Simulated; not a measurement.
# LiMo2: one candidate structure, part 4 of 4

Aim: relax LiMo2 from this start, cadmium chloride type (R-3m, No. 166), and see where it ends.

DFT PBE, scalar-relativistic, plane waves, PAW. The steps go on from the part before.

### 5 Changed: occupations.method cold, occupations.width 0.025

File input.yaml:

```yaml
crystal:
  lattice:
    - [1.5382506078, 0.8881094025, 6.4992144006]
    - [-1.5382506078, 0.8881094025, 6.4992144006]
    - [0.0, -1.776218805, 6.4992144006]
  atoms:
    - { symbol: Li, position: [0.0, 0.0, 0.0] }
    - { symbol: Mo, position: [0.7899858071, 0.7899858071, 0.7899858071] }
    - { symbol: Mo, position: [0.2100141929, 0.2100141929, 0.2100141929] }
basis:
  ecutwfc: 420
kpoints:
  mp_grid: { grid: [18, 18, 18] }
hamiltonian:
  xc: pbe
scf:
  occupations: { method: cold, width: 0.025 }
output:
  forces: true
  eigenvalues: true
  stress: true
```

On the command line:

```
$ dft run input.yaml --threads 1 --pin off --max-ram 2560MiB --backend cpu --events-out ev --progress --plain --runs-dir out
```

Standard output, cut to the lines that bear on the results:

```text
Warning: RAYON_NUM_THREADS=1 ignored (pool sized by the plan → 1); use --threads N
[...]
Pseudopotentials: kind: paw
Pseudopotential: Li, paw, valence charge 3, recommended cutoff 420 eV (normal), Li.paw
Pseudopotential: Mo, paw, valence charge 14, recommended cutoff 420 eV (normal), Mo.paw
Functional definition: PBE
[...]
Crystal: 3 atoms, lattice volume = 53.273 Å³
[...]
--- Stress (GPa, compression-positive) ---
        0.027002       0.000000       0.000000
        0.000000       0.027002       0.000000
        0.000000       0.000000      -0.081778
  P = ⅓ Tr σ = -0.0093 GPa (-0.093 kbar)
--- Band table (eV; the first three rows and the last of 580) ---
  k-point 0: bands = ["-48.6521", "-48.1194", "-33.3127", "-23.2296", "-22.5470", "-22.5470", "-21.9593", "-21.9593", "-21.8561", "6.6646", "7.6979", "10.3636", "10.3636", "10.4772", "10.4772", "10.6910", "11.3335", "14.3555", "14.3555", "15.4940"]
[...]
```

Wall time 25 s (1 thread of Arm Neoverse V1, shared host); peak memory 0.69 GiB.

| run | ending | energy change | pressure (GPa) | gap (eV) | force (eV/Å) | cycles | time |
| --- | --- | --- | --- | --- | --- | --- | --- |
| step 4 | converged | 0 | 0.0 | 0.00 | 0.00 | - | 3.5 min |
| variant | converged | -0.2 meV/atom (σ→0) | 0.0 | 0.00 | 0.01 | 6 | 25 s |

Changing the smearing hardly moves the energy: -0.2 meV/atom.

### 6 Results

This closing draws on all 4 parts. Changes of volume or cell count from the first structure of part 1.

Formation energies count from the elements, computed with the same settings in runs not shown here.

```
                          quantity                                                                        value
               cell (conventional)  a = 3.077 Å, b = 3.077 Å, c = 19.498 Å, α = 90.00°, β = 90.00°, γ = 120.00°
                       space group                                                               R-3m (No. 166)
                            volume                                                                17.76 Å³/atom
                   gap on the mesh                                                                 none (metal)
formation energy from the elements                                                               +0.526 eV/atom
```

In words: The space group stayed R-3m, and from the first guess the volume went from 14.34 to 17.76 Å³/atom. The formation energy of +0.53 eV/atom is positive, so the elements lie lower than this structure; another structure of the compound can lie lower.
